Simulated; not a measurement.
Consider vertical energies of changing the electron count of C₃H₅ClSi, SMILES C=C=C([SiH3])Cl (the DFT code, driven from Python).

Script `c3h5clsi_ip.py`:
```python
# -*- coding: utf-8 -*-
import dft as az

SETTINGS = {
    "basis_set": "def2-SVPD",
    "functional": "pbe0",
}


def total_energy(molecule, charge=0, unpaired=0):
    calc = molecule.calculation().basis(gaussian=SETTINGS["basis_set"]).functional(SETTINGS["functional"])
    if charge:
        calc = calc.charge(charge)
    if unpaired:
        calc = calc.spin("collinear", total=unpaired)
    report = calc.run(threads=1, backend="cpu").report
    if report["published_state_doubts"]:
        print("  doubts:", report["published_state_doubts"])
    return report["free_energy_ev"]


def main():
    system = (
        az.Crystal.molecule()
        .atom("C", [-0.6509, 1.9599, -0.501])
        .atom("C", [-0.3565, 0.75, -0.5547])
        .atom("C", [-0.0418, -0.4982, -0.6287])
        .atom("Si", [0.6579, -1.3452, 0.8786])
        .atom("Cl", [-0.1567, -1.2157, -2.2023])
        .atom("H", [-0.1953, 2.7529, -1.1347])
        .atom("H", [-1.4935, 2.3355, 0.1184])
        .atom("H", [0.7476, -2.8025, 0.6454])
        .atom("H", [-0.3489, -1.1421, 2.0633])
        .atom("H", [1.9212, -0.8458, 1.3186])
    )

    parent = total_energy(system, 0, 0)
    cation = total_energy(system, 1, 1)
    print(f"E(N)   = {parent:.5f} eV")
    print(f"E(N-1) = {cation:.5f} eV  (1 unpaired)")
    print(f"vertical ionisation energy {cation - parent:.3f} eV")
    anion = total_energy(system, -1, 1)
    print(f"E(N+1) = {anion:.5f} eV  (1 unpaired)")
    print(f"vertical electron affinity {parent - anion:.3f} eV" + ("" if anion < parent else " (unbound in this basis)"))
    print(f"fundamental gap IP - EA = {cation + anion - 2 * parent:.3f} eV")


if __name__ == "__main__":
    main()
```

What does it cost to change the electron count at this fixed geometry?

At this unrelaxed geometry removing an electron costs 8.96 eV and an added one is unbound in this basis (by 0.05 eV).

The output:

`python c3h5clsi_ip.py` gives:
```text
E(N)   = -23570.33363 eV
E(N-1) = -23561.37596 eV  (1 unpaired)
vertical ionisation energy 8.958 eV
E(N+1) = -23570.28260 eV  (1 unpaired)
vertical electron affinity -0.051 eV (unbound in this basis)
fundamental gap IP - EA = 9.009 eV
```

Total energies depend on the basis set; only differences at equal settings carry meaning. The geometry is a force-field or estimated start, not a minimum of this method, and the basis set is short of its limit. All parts are taken at fixed geometry, without zero-point energy. At an unrelaxed start these energies can be a whole eV from those at the minimum, and a small affinity can change sign. A negative electron affinity means that the anion is unbound here; its size hangs on the basis and tends to about zero as the basis grows, and so does its part in any gap built on it. Wall time of the script: 34 s on 1 thread of Arm Neoverse V2, with other jobs on the host, peak memory 0.52 GiB.
